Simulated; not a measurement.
# K2ScB2W: a trial structure relaxed, part 3 of 3

The task: take a trial cell of K2ScB2W to zero force and stress.

DFT PBE, scalar-relativistic, plane waves, PAW. The steps go on from the part before.

## (4) Coarse relaxation, continued

The end of the coarse run is made exact in the group found at a tolerance of 0.06 Å and reduced to its primitive cell.

input.yaml

```yaml
crystal:
  lattice:
    - [3.0922608264, 0.0, 0.0]
    - [-1.5461304132, 2.6779764308, 0.0]
    - [0.0, 0.0, 14.2027652993]
  atoms:
    - { symbol: K, position: [0.0, 0.0, 0.9493892268] }
    - { symbol: K, position: [0.6666666667, 0.3333333333, 0.4439423582] }
    - { symbol: Sc, position: [0.3333333333, 0.6666666667, 0.1979229452] }
    - { symbol: B, position: [0.3333333333, 0.6666666667, 0.773571566] }
    - { symbol: B, position: [0.6666666667, 0.3333333333, 0.7736266358] }
    - { symbol: W, position: [0.0, 0.0, 0.665430818] }
basis:
  ecutwfc: 420
kpoints:
  mp_grid: { grid: [6, 6, 2] }
hamiltonian:
  xc: pbe
scf:
  occupations: { method: gaussian, width: 0.1 }
  lower_state_search: "off"
output:
  forces: true
  stress: true
  eigenvalues: true
relax:
  adjacent_minimum: "off"
  f_tol: 0.04
  max_steps: 70
  cell: { stress_tol: 0.4 }
```

On the command line:

```bash
> dft run input.yaml --threads 1 --pin off --max-ram 2560MiB --backend cpu --events-out ev --progress --plain --runs-dir out
```

The log of the run (excerpt; [...] marks lines left out):

```text
[...]
relax step   4: F+E_penalty+E_count = -15904.88435129 eV  Δ(F+E_penalty+E_count) = +4.945e-5 eV  max|allowed force component| = 6.170e-4 eV/Å  Δτ_max = 0.0000 Å  P = -0.010 GPa  Ω = 117.447 Å³  stress off target by 1.15e-2 GPa  SCF on the basis re-selected at this cell (its energy is not [...]
SCF converged after 6 iterations
Free energy (F): -15904.884351 eV
[...]
E sigma→0 (E₀):  -15904.874650 eV
[...]
    - { symbol: K, position: [0.6666666666666665, 0.33333333333333326, 0.4438479799404438] }
    - { symbol: Sc, position: [0.33333333333333326, 0.6666666666666665, 0.19811526835836094] }
    - { symbol: B, position: [0.33333333333333326, 0.6666666666666665, 0.773773575476251] }
    - { symbol: B, position: [0.6666666666666665, 0.33333333333333326, 0.773836182370169] }
    - { symbol: W, position: [8.67927563513777e-35, 1.502273737493159e-33, 0.665296979305455] }
```

Run time: 23 s. Hardware: 1 thread of Intel Xeon at 2.70GHz, shared host; peak memory 0.42 GiB.

## (5) Spin check on a coarse mesh

input.yaml

```yaml
crystal:
  lattice:
    - [3.0901147558, 0.0, 0.0]
    - [-1.5450573779, 2.6761178791, 0.0]
    - [0.0, 0.0, 14.202385652]
  atoms:
    - { symbol: K, position: [0.0, 0.0, 0.9490135645] }
    - { symbol: K, position: [0.6666666667, 0.3333333333, 0.4438479799] }
    - { symbol: Sc, position: [0.3333333333, 0.6666666667, 0.1981152684], spin: 1.0 }
    - { symbol: B, position: [0.3333333333, 0.6666666667, 0.7737735755] }
    - { symbol: B, position: [0.6666666667, 0.3333333333, 0.7738361824] }
    - { symbol: W, position: [0.0, 0.0, 0.6652969793] }
basis:
  ecutwfc: 420
kpoints:
  mp_grid: { grid: [6, 6, 2] }
hamiltonian:
  xc: pbe
scf:
  occupations: { method: gaussian, width: 0.1 }
  lower_state_search: "off"
output:
  forces: true
  stress: true
  eigenvalues: true
  populations: true
magnetization:
  spin_polarized: true
```

On the command line:

```bash
> dft run input.yaml --threads 1 --pin off --max-ram 2560MiB --backend cpu --events-out ev --progress --plain --runs-dir out
```

The log of the run (excerpt; [...] marks lines left out):

```text
[...]
SCF converged after 24 iterations
Magnetization: -0.0001 μB (24.5000 up, 24.5000 down)
Absolute magnetization: 0.0001 μB (∫|ρ↑−ρ↓|, with the PAW one-centre terms)
Spin contamination: 0.0000 ħ² per cell (⟨S²⟩ above its minimum at these occupations)
[...]
       -0.000000       0.000000      -0.011511
  P = ⅓ Tr σ = -0.0103 GPa (-0.103 kbar)
--- Band table (eV; the first three rows and the last of 28) ---
[...]
--- Löwdin populations: 6 sites ---
  site symbol       q [e]    m [muB]
     0      K      8.4033     0.0000
     1      K      8.5474    -0.0000
     2     Sc     10.9903    -0.0000
     3      B      3.4758    -0.0000
     4      B      3.4818    -0.0000
     5      W     13.5510    -0.0001
  spilling = 0.011235 (of n_electrons = 49.000000)
```

Run time: 27 s. Hardware: 1 thread of Intel Xeon at 2.70GHz, shared host; peak memory 0.44 GiB.

By site:

| atom | Löwdin electrons |
| --- | --- |
| K1 | 8.40 |
| K2 | 8.55 |
| Sc3 | 10.99 |
| B4 | 3.48 |
| B5 | 3.48 |
| W6 | 13.55 |

The Löwdin counts miss 0.55 of the 49 electrons, which the atomic orbitals do not span, so they are no charges.

The same cell is solved with trial moments on Sc. The largest site moment that stays is 0.00 μB and the cell's total 0.00 μB. The workflow keeps spin only above 0.25 μB on a site, so the next run goes without spin.

## (6) Final relaxation

The end of the coarse run is made exact in the group found at a tolerance of 0.06 Å and reduced to its primitive cell.

input.yaml

```yaml
crystal:
  lattice:
    - [3.0901147558, 0.0, 0.0]
    - [-1.5450573779, 2.6761178791, 0.0]
    - [0.0, 0.0, 14.202385652]
  atoms:
    - { symbol: K, position: [0.0, 0.0, 0.9490135645] }
    - { symbol: K, position: [0.6666666667, 0.3333333333, 0.4438479799] }
    - { symbol: Sc, position: [0.3333333333, 0.6666666667, 0.1981152684] }
    - { symbol: B, position: [0.3333333333, 0.6666666667, 0.7737735755] }
    - { symbol: B, position: [0.6666666667, 0.3333333333, 0.7738361824] }
    - { symbol: W, position: [0.0, 0.0, 0.6652969793] }
basis:
  ecutwfc: 420
kpoints:
  mp_grid: { grid: [12, 12, 4] }
hamiltonian:
  xc: pbe
scf:
  occupations: { method: gaussian, width: 0.1 }
output:
  forces: true
  stress: true
  eigenvalues: true
relax:
  adjacent_minimum: "off"
  f_tol: 0.01
  max_steps: 80
  cell: { stress_tol: 0.05 }
```

On the command line:

```bash
> dft run input.yaml --threads 1 --pin off --max-ram 2560MiB --backend cpu --events-out ev --progress --plain --runs-dir out
```

The log of the run:

```text
Warning: RAYON_NUM_THREADS=1 ignored (pool sized by the plan → 1); use --threads N
[... 11 set-up lines as earlier in the session ...]
Crystal: 6 atoms, lattice volume = 117.447 Å³
Basis set: ecut = 420 eV, 2315 PW (Γ), exchange–correlation on 48×48×192 points (8 copies of the dense FFT grid, shifted against one another)
Bands: 31, of which v1, the nominal top of the filled ones, is band 25 counted from 1 (24 counted from 0)
[... 1 set-up line as earlier in the session ...]
Space group: P3m1 (ITA 156), of the structure as read, at distance tolerance 4.9e-5 Å
k-points: 69 of 576 (time reversal used)
[... 12 set-up lines as earlier in the session ...]
SCF iter   1: F=—  HF=-15905.407398 eV  |F-HF|=—  |Δ(HF+E_count)|=         —  Δρ=3.36e-2  dr2=2.82e1  ethr=1.77e-3  ⟨swp⟩=6.9  Hψ=10269  notcnv=0
preconditioner: auto → Kerker (q_TF=auto, 2.358 Å⁻¹)  [metal: Δε(μ)=0.000 eV  Ē_g=10.338 eV  σ=0.100 eV  W_gap=0.00  n_scr=16 (ndim 8)  ℏωp=18.5 eV  f_vac=0.000  D(μ)=4.82/eV (n_scr^D=54)]
SCF iter   2: F=—  HF=-15904.960462 eV  |F-HF|=—  |Δ(HF+E_count)|=   4.47e-1  Δρ=1.10e-2  dr2=3.32e0  ethr=1.77e-3  ⟨swp⟩=2.0  Hψ=2962  notcnv=0  defer=69
SCF iter   3: F=—  HF=-15904.894567 eV  |F-HF|=—  |Δ(HF+E_count)|=   6.59e-2  Δρ=4.17e-3  dr2=1.06e-1  ethr=1.77e-3  ⟨swp⟩=1.3  Hψ=2075  notcnv=0  defer=69
SCF iter   4: F=—  HF=-15904.885809 eV  |F-HF|=—  |Δ(HF+E_count)|=   8.76e-3  Δρ=1.43e-3  dr2=4.82e-2  ethr=2.17e-4  ⟨swp⟩=2.0  Hψ=2864  notcnv=0  defer=60
SCF iter   5: F=—  HF=-15904.883601 eV  |F-HF|=—  |Δ(HF+E_count)|=   2.21e-3  Δρ=5.74e-4  dr2=7.62e-3  ethr=9.83e-5  ⟨swp⟩=1.0  Hψ=2070  notcnv=0  defer=60
SCF iter   6: F=—  HF=-15904.883168 eV  |F-HF|=—  |Δ(HF+E_count)|=   4.33e-4  Δρ=2.73e-4  dr2=8.59e-4  ethr=1.55e-5  ⟨swp⟩=1.3  Hψ=2113  notcnv=0  defer=58
SCF iter   7: F=—  HF=-15904.883110 eV  |F-HF|=—  |Δ(HF+E_count)|=   5.75e-5  Δρ=1.12e-4  dr2=1.81e-4  ethr=1.75e-6  ⟨swp⟩=1.9  Hψ=2209  notcnv=0  defer=56
SCF iter   8: F=—  HF=-15904.883104 eV  |F-HF|=—  |Δ(HF+E_count)|=   6.82e-6  Δρ=2.76e-5  dr2=2.52e-6  ethr=3.69e-7  ⟨swp⟩=1.1  Hψ=2078  notcnv=0  defer=56
SCF iter   9: F=—  HF=-15904.883092 eV  |F-HF|=—  |Δ(HF+E_count)|=   1.17e-5  Δρ=1.11e-5  dr2=1.33e-6  ethr=5.15e-9  ⟨swp⟩=2.0  Hψ=2597  notcnv=0  defer=57
SCF iter  10: F=-15904.883092 eV  HF=-15904.883092 eV  |F-HF|=4.15e-8  |Δ(HF+E_count)|=   3.83e-8  Δρ=2.60e-6  dr2=5.10e-8  ethr=2.04e-10  ⟨swp⟩=8.2  Hψ=9070  notcnv=0
SCF 1 converged in 10 iterations: F = -15904.883092 eV  dr2 = 5.10e-8
relax step   1: F+E_penalty+E_count = -15904.88309178 eV  Δ(F+E_penalty+E_count) = +0.000e0 eV  max|allowed force component| = 5.212e-2 eV/Å  Δτ_max = 0.0000 Å  P = +0.154 GPa  Ω = 117.447 Å³  (10 SCF iters, dr2 threshold 1.00e-7 eV, accepted)
Crystal: 6 atoms, lattice volume = 118.136 Å³
[... 2 set-up lines as earlier in the session ...]
SCF iter   1: F=—  HF=-15904.941240 eV  |F-HF|=—  |Δ(HF+E_count)|=         —  Δρ=1.28e-2  dr2=4.08e0  ethr=3.10e-3  ⟨swp⟩=8.2  Hψ=7022  notcnv=0
preconditioner: auto → Kerker (q_TF=auto, 2.356 Å⁻¹)  [metal: Δε(μ)=0.002 eV  Ē_g=10.131 eV  σ=0.100 eV  W_gap=0.01  n_scr=16 (ndim 8)  ℏωp=18.4 eV  f_vac=0.000  D(μ)=6.35/eV (n_scr^D=68)]
SCF iter   2: F=—  HF=-15904.893280 eV  |F-HF|=—  |Δ(HF+E_count)|=   4.80e-2  Δρ=4.49e-3  dr2=5.77e-1  ethr=3.10e-3  ⟨swp⟩=1.0  Hψ=2691  notcnv=0
SCF iter   3: F=—  HF=-15904.883353 eV  |F-HF|=—  |Δ(HF+E_count)|=   9.93e-3  Δρ=1.56e-3  dr2=4.51e-2  ethr=1.18e-3  ⟨swp⟩=1.0  Hψ=2070  notcnv=0
SCF iter   4: F=—  HF=-15904.881631 eV  |F-HF|=—  |Δ(HF+E_count)|=   1.72e-3  Δρ=4.17e-4  dr2=1.84e-3  ethr=9.20e-5  ⟨swp⟩=1.0  Hψ=2070  notcnv=0
SCF iter   5: F=—  HF=-15904.881556 eV  |F-HF|=—  |Δ(HF+E_count)|=   7.50e-5  Δρ=1.25e-4  dr2=1.21e-4  ethr=3.75e-6  ⟨swp⟩=1.0  Hψ=2070  notcnv=0
SCF iter   6: F=—  HF=-15904.881543 eV  |F-HF|=—  |Δ(HF+E_count)|=   1.27e-5  Δρ=4.14e-5  dr2=1.55e-5  ethr=2.47e-7  ⟨swp⟩=2.0  Hψ=2325  notcnv=0  defer=3
SCF iter   7: F=—  HF=-15904.881542 eV  |F-HF|=—  |Δ(HF+E_count)|=   1.01e-6  Δρ=1.22e-5  dr2=8.40e-7  ethr=3.16e-8  ⟨swp⟩=1.4  Hψ=2099  notcnv=0  defer=3
SCF iter   8: F=-15904.881542 eV  HF=-15904.881542 eV  |F-HF|=3.24e-8  |Δ(HF+E_count)|=   3.75e-8  Δρ=4.50e-6  dr2=5.87e-8  ethr=3.47e-10  ⟨swp⟩=9.9  Hψ=9050  notcnv=0
SCF 2 converged in 8 iterations: F = -15904.881542 eV  dr2 = 5.87e-8
relax step   2: F+E_penalty+E_count = -15904.88154195 eV  Δ(F+E_penalty+E_count) = +1.550e-3 eV  max|allowed force component| = 1.180e-1 eV/Å  Δτ_max = 0.0459 Å  P = +0.072 GPa  Ω = 118.136 Å³  energy of the carried Pulay correction = -2.491e-4 eV  (8 SCF iters, dr2 threshold 1.70e-7 eV, rejected (line search))
Crystal: 6 atoms, lattice volume = 117.874 Å³
iter 1 solved again at ethr=1.52e-3 eV; its pass at ethr=3.10e-3 eV (dr2=7.45e-1 eV) is discarded
SCF iter   1: F=—  HF=-15904.900769 eV  |F-HF|=—  |Δ(HF+E_count)|=         —  Δρ=5.57e-3  dr2=7.42e-1  ethr=1.52e-3  ⟨swp⟩=1.0  Hψ=9465  notcnv=0
preconditioner: auto → Kerker (q_TF=auto, 2.357 Å⁻¹)  [metal: Δε(μ)=0.002 eV  Ē_g=9.963 eV  σ=0.100 eV  W_gap=0.01  n_scr=16 (ndim 8)  ℏωp=18.4 eV  f_vac=0.000  D(μ)=3.85/eV (n_scr^D=28)]
SCF iter   2: F=—  HF=-15904.888618 eV  |F-HF|=—  |Δ(HF+E_count)|=   1.22e-2  Δρ=2.45e-3  dr2=1.85e-1  ethr=1.52e-3  ⟨swp⟩=1.0  Hψ=2139  notcnv=0
SCF iter   3: F=—  HF=-15904.884115 eV  |F-HF|=—  |Δ(HF+E_count)|=   4.50e-3  Δρ=6.52e-4  dr2=5.43e-3  ethr=3.78e-4  ⟨swp⟩=1.0  Hψ=2139  notcnv=0
SCF iter   4: F=—  HF=-15904.883759 eV  |F-HF|=—  |Δ(HF+E_count)|=   3.57e-4  Δρ=1.86e-4  dr2=2.52e-4  ethr=1.11e-5  ⟨swp⟩=1.0  Hψ=2139  notcnv=0
SCF iter   5: F=—  HF=-15904.883737 eV  |F-HF|=—  |Δ(HF+E_count)|=   2.17e-5  Δρ=6.39e-5  dr2=2.49e-5  ethr=5.14e-7  ⟨swp⟩=1.8  Hψ=2224  notcnv=0
SCF iter   6: F=—  HF=-15904.883723 eV  |F-HF|=—  |Δ(HF+E_count)|=   1.37e-5  Δρ=1.99e-5  dr2=1.57e-6  ethr=5.09e-8  ⟨swp⟩=2.0  Hψ=2527  notcnv=0
SCF iter   7: F=—  HF=-15904.883724 eV  |F-HF|=—  |Δ(HF+E_count)|=   1.03e-6  Δρ=6.13e-6  dr2=1.47e-7  ethr=3.19e-9  ⟨swp⟩=2.0  Hψ=2990  notcnv=0
SCF iter   8: F=—  HF=-15904.883724 eV  |F-HF|=—  |Δ(HF+E_count)|=   8.90e-9  Δρ=1.92e-6  dr2=1.77e-8  ethr=2.99e-10  ⟨swp⟩=2.0  Hψ=2803  notcnv=0  defer=1
SCF iter   9: F=—  HF=-15904.883724 eV  |F-HF|=—  |Δ(HF+E_count)|=  1.71e-10  Δρ=6.69e-7  dr2=1.57e-9  ethr=3.62e-11  ⟨swp⟩=1.6  Hψ=2183  notcnv=0  defer=1
SCF iter  10: F=—  HF=-15904.883724 eV  |F-HF|=—  |Δ(HF+E_count)|=  2.73e-11  Δρ=1.72e-7  dr2=6.46e-11  ethr=3.20e-12  ⟨swp⟩=2.2  Hψ=2660  notcnv=0  defer=1
SCF iter  11: F=-15904.883724 eV  HF=-15904.883724 eV  |F-HF|=3.64e-12  |Δ(HF+E_count)|=  1.82e-12  Δρ=6.23e-8  dr2=7.44e-12  ethr=1.00e-12  ⟨swp⟩=4.8  Hψ=7182  notcnv=0
the search or the solves at the SCF's close seem to have found levels that the self-consistency loop had missed (the run counts 1). By its estimate they hold under 1e-12 electrons; where the run keeps them, the occupations were computed again with them
SCF 3 converged in 11 iterations: F = -15904.883724 eV  dr2 = 7.44e-12
relax step   3: F+E_penalty+E_count = -15904.88372425 eV  Δ(F+E_penalty+E_count) = -6.325e-4 eV  max|allowed force component| = 4.007e-3 eV/Å  Δτ_max = 0.0153 Å  P = +0.033 GPa  Ω = 117.874 Å³  energy of the carried Pulay correction = -1.546e-4 eV  (11 SCF iters, accepted)
[... 1 set-up line as earlier in the session ...]
iter 1 solved again at ethr=4.77e-6 eV; its pass at ethr=3.10e-3 eV (dr2=2.34e-3 eV) is discarded
SCF iter   1: F=—  HF=-15904.883893 eV  |F-HF|=—  |Δ(HF+E_count)|=         —  Δρ=1.66e-5  dr2=1.38e-8  ethr=4.77e-6  ⟨swp⟩=2.2  Hψ=14519  notcnv=0
eigensolver tolerance schedule: the retry pair's looser diagonalisation over-reported the residual by 169879.61 of it (diagonalisation noise at an unbounded share of the residual, at the tolerance the schedule requests for it); recorded, not acted on — ethr = c·dr2/N_el stays at c = 1.0e-1
preconditioner: auto → Kerker (q_TF=auto, 2.357 Å⁻¹)  [metal: Δε(μ)=0.009 eV  Ē_g=10.019 eV  σ=0.100 eV  W_gap=0.05  n_scr=16 (ndim 8)  ℏωp=18.4 eV  f_vac=0.000  D(μ)=3.99/eV (n_scr^D=28)]
SCF iter   2: F=—  HF=-15904.883884 eV  |F-HF|=—  |Δ(HF+E_count)|=   9.38e-6  Δρ=8.46e-6  dr2=3.74e-9  ethr=2.81e-11  ⟨swp⟩=4.0  Hψ=4956  notcnv=0
SCF iter   3: F=—  HF=-15904.883884 eV  |F-HF|=—  |Δ(HF+E_count)|=   5.94e-7  Δρ=1.83e-6  dr2=1.92e-10  ethr=7.64e-12  ⟨swp⟩=2.4  Hψ=3286  notcnv=0
iter 4 did not close the SCF: its close was put off for the readings that it lacked (scf_convergence_deferred on its scf_iter line)
SCF iter   4: F=-15904.883884 eV  HF=-15904.883884 eV  |F-HF|=7.28e-12  |Δ(HF+E_count)|=   2.73e-8  Δρ=9.70e-8  dr2=2.06e-11  ethr=1.00e-12  ⟨swp⟩=2.1  Hψ=2567  notcnv=0
iter 5 did not close the SCF: its close was put off for the readings that it lacked (scf_convergence_deferred on its scf_iter line)
SCF iter   5: F=-15904.883884 eV  HF=-15904.883884 eV  |F-HF|=3.64e-12  |Δ(HF+E_count)|=  7.28e-12  Δρ=2.25e-8  dr2=2.66e-12  ethr=1.00e-12  ⟨swp⟩=1.0  Hψ=2139  notcnv=0
iter 6 did not close the SCF: its close was put off for the readings that it lacked (scf_convergence_deferred on its scf_iter line)
SCF iter   6: F=-15904.883884 eV  HF=-15904.883884 eV  |F-HF|=9.09e-12  |Δ(HF+E_count)|=  1.82e-12  Δρ=1.12e-8  dr2=8.26e-13  ethr=1.00e-12  ⟨swp⟩=1.0  Hψ=2139  notcnv=0
iter 7 did not close the SCF: its close was put off for the readings that it lacked (scf_convergence_deferred on its scf_iter line)
SCF iter   7: F=-15904.883884 eV  HF=-15904.883884 eV  |F-HF|=7.28e-12  |Δ(HF+E_count)|=  1.82e-12  Δρ=4.73e-9  dr2=9.01e-14  ethr=1.00e-12  ⟨swp⟩=1.0  Hψ=2139  notcnv=0
SCF iter   8: F=-15904.883884 eV  HF=-15904.883884 eV  |F-HF|=7.28e-12  |Δ(HF+E_count)|=  7.28e-12  Δρ=1.14e-9  dr2=7.44e-15  ethr=1.00e-12  ⟨swp⟩=1.7  Hψ=5581  notcnv=0
SCF 4 converged in 8 iterations: F = -15904.883884 eV  dr2 = 7.44e-15
relax step   4: F+E_penalty+E_count = -15904.88388420 eV  Δ(F+E_penalty+E_count) = -1.600e-4 eV  max|allowed force component| = 4.013e-3 eV/Å  Δτ_max = 0.0000 Å  P = +0.034 GPa  Ω = 117.874 Å³  stress off target by 4.58e-2 GPa  SCF on the basis re-selected at this cell (its energy is not comparable with the rows above)  (8 SCF iters)
basis re-selected at this cell: Δ(F+E_penalty+E_count) = -1.600e-4 eV, ΔP = +0.001 GPa vs the last step (what re-selecting the basis moved, of the pressure what is left beyond the Pulay correction that the steps carried, after the strain that the cell walked since its last selection, with what the two solves' SCF thresholds leave and, on support functions, any second-order correction that the steps lacked; it is no measure of the basis error at this ecutwfc). This SCF's stress stands 4.58e-2 GPa from its target on what of the cell is left free (relax.cell.stress_tol is 5.00e-2 GPa) and its largest allowed force component is 4.01e-3 eV/Å (relax.f_tol is 1.00e-2 eV/Å): within both
SCF converged after 8 iterations
Free energy (F): -15904.883884 eV
Harris-Foulkes:  -15904.883884 eV  (|F-HF|=7.28e-12)
Internal energy: -15904.863910 eV  (E = F + TS)
E sigma→0 (E₀):  -15904.873897 eV
Entropy (-TS):   -0.019974 eV (-3.329 meV/atom)
Fermi energy:    9.627320 eV
--- Per-component energies (eV) ---
  E_band       = -552.914010
  E_kinetic    = 1314.418446
  E_local      = -4107.488506  (includes V_loc(G=0)·N_el)
  E_nonlocal   = 133.945120
  E_hartree    = 1591.603055
  E_xc         = -704.068219
  E_vxc        = -771.781415  (∫ρ·V_xc dr)
  E_paw        = -11239.432862  (= ΣΔE_a)
  E_vpaw       = -305.213702  (= ΣTr[D̂ρ^β])
  E_aug_tail   = -0.000062  (compensation charges beyond the density's cutoff)
  E_ewald      = -2893.840883
  E_smearing   = -0.019974  (= −TS)
  E_closure    = 0.000000  (closes the sum)
  Σ components = -15904.883884   (vs F -15904.883884, Δ=0.00e0)
--- Forces (eV/Å), atoms counted from 1 ---
  atom   1  K     -0.00000000     0.00000000     0.00248101
  atom   2  K      0.00000000    -0.00000000     0.00121916
  atom   3  Sc     0.00000000     0.00000000     0.00020965
  atom   4  B      0.00000000     0.00000000    -0.00401307
  atom   5  B     -0.00000000    -0.00000000    -0.00113290
  atom   6  W      0.00000000    -0.00000000     0.00123612
  max |Σ_I F_I| component: 2.80e-8 eV/Å
--- Stress (GPa, compression-positive) ---
        0.045803       0.000000       0.000000
        0.000000       0.045803      -0.000000
        0.000000       0.000000       0.009768
  P = ⅓ Tr σ = 0.0338 GPa (0.338 kbar)
--- Band table (eV; the first three rows and the last of 69) ---
  k-point 0: bands = ["-64.6264", "-39.9958", "-28.9293", "-28.6121", "-28.6121", "-22.8734", "-22.5822", "-18.6086", "-18.3691", "-18.3691", "-6.1324", "-5.9856", "-5.4912", "-5.4912", "-5.1918", "-5.1918", "-2.6134", "3.2129", "5.5834", "7.1226", "7.1226", "7.3640", "8.0850", "8.9509", "9.4554", "9.9304", "9.9304", "11.1583", "11.2582", "11.2582", "11.4711"]
  k-point 1: bands = ["-64.6264", "-39.9958", "-28.9293", "-28.6121", "-28.6121", "-22.8734", "-22.5822", "-18.6086", "-18.3691", "-18.3691", "-6.1323", "-5.9857", "-5.4912", "-5.4912", "-5.1918", "-5.1918", "-2.6134", "3.2115", "5.5956", "7.1226", "7.1226", "7.3100", "8.1361", "8.9653", "9.4359", "9.9304", "9.9304", "11.1539", "11.2582", "11.2582", "11.4707"]
  k-point 2: bands = ["-64.6264", "-39.9958", "-28.9293", "-28.6121", "-28.6121", "-22.8734", "-22.5822", "-18.6086", "-18.3691", "-18.3691", "-6.1322", "-5.9859", "-5.4912", "-5.4912", "-5.1918", "-5.1918", "-2.6134", "3.2100", "5.6082", "7.1226", "7.1226", "7.2611", "8.1815", "8.9820", "9.4143", "9.9305", "9.9305", "11.1495", "11.2582", "11.2582", "11.4703"]
  k-point 68: bands = ["-64.5997", "-39.9108", "-28.8957", "-28.8955", "-28.8572", "-22.4678", "-22.1743", "-18.7137", "-18.7136", "-18.5236", "-6.7603", "-6.7565", "-6.4743", "-6.4722", "-5.6924", "-5.4491", "1.3755", "1.3765", "3.4990", "7.5939", "7.6010", "8.7386", "8.8019", "9.8576", "9.8756", "10.3071", "10.3773", "10.5323", "11.1609", "12.7528", "12.9628"]
--- Relaxed structure (3 steps of the walk, 2 accepted, 1 SCFs on fresh bases) ---
  F+E_penalty+E_count = -15904.88388420 eV   max|allowed force component| = 4.013e-3 eV/Å   (the final SCF, on the basis selected at the relaxed cell)
  cell:  # Å, volume = 117.8739 Å³
    - [3.09334913397048, 1.1969603785629982e-19, -2.956588816861086e-19]
    - [-1.54667456698524, 2.6789189327930285, 1.4782944084305471e-19]
    - [-1.358869100666495e-18, 7.4472078311352045e-34, 14.224239035673342]
  atoms:
    - { symbol: K, position: [1.831942949201523e-19, -1.1994551008738608e-34, 0.9479365134806305] }
    - { symbol: K, position: [0.6666666666666666, 0.3333333333333333, 0.44404871560082887] }
    - { symbol: Sc, position: [0.3333333333333333, 0.6666666666666666, 0.19819157491084624] }
    - { symbol: B, position: [0.3333333333333333, 0.6666666666666666, 0.773881338952409] }
    - { symbol: B, position: [0.6666666666666666, 0.3333333333333333, 0.773986755918982] }
    - { symbol: W, position: [-9.213230231916236e-20, -1.199455100873861e-34, 0.6658386511363033] }
```

It took 1.7 min on 1 thread of Intel Xeon at 2.70GHz, shared host; peak memory 0.55 GiB.

Relaxation path:

| step | E - E(step 1) (eV/cell) | largest force component (eV/Å) | pressure (GPa) | volume (Å³) |
| --- | --- | --- | --- | --- |
| 1 | 0.0000 | 0.0521 | 0.15 | 117.45 |
| 2 | 0.0016 | 0.1180 | 0.07 | 118.14 |
| 3 | -0.0006 | 0.0040 | 0.03 | 117.87 |
| 4 | -0.0008 | 0.0040 | 0.03 | 117.87 |

Step 1 is the start. Step 4 repeats the geometry before it on a plane-wave basis chosen anew for that cell, so its energy need not be comparable with the rows above. Step 2 was tried and not accepted.

|  | before | after | change |
| --- | --- | --- | --- |
| a (Å) | 3.090 | 3.093 | +0.1 % |
| b (Å) | 3.090 | 3.093 | +0.1 % |
| c (Å) | 14.202 | 14.224 | +0.2 % |
| volume (Å³/atom) | 19.57 | 19.65 | +0.4 % |
| shortest distance (Å) | 1.784 | 1.786 | +0.1 % |
| space group (0.01 Å) | P3m1 | P3m1 | same |

Forces and stress were held to the start's 6 operations: a distortion of lower symmetry was not tested.

## (7) Outcome

The summary covers parts 1 to 3. Changes of volume or cell count from the first structure of part 1.

| quantity | value |
| --- | --- |
| symmetry at the end (tolerance 0.05 Å) | space group P3m1 (No. 156) |
| conventional cell | a = 3.093 Å, b = 3.093 Å, c = 14.224 Å, α = 90.00°, β = 90.00°, γ = 120.00° |
| volume | 19.65 Å³/atom |
| energy over the elements | +0.53 eV/atom |
| gap on the mesh | none (metal) |

The space group P3m1 (No. 156) is kept, and the volume per atom shrinks by 38.8 % from the first guess. With a positive formation energy it can't be a ground state. No finished test with a distortion of lower symmetry is shown, so the end may be a saddle point. Spin-orbit coupling is left out for W. Other magnetic orders were not searched.
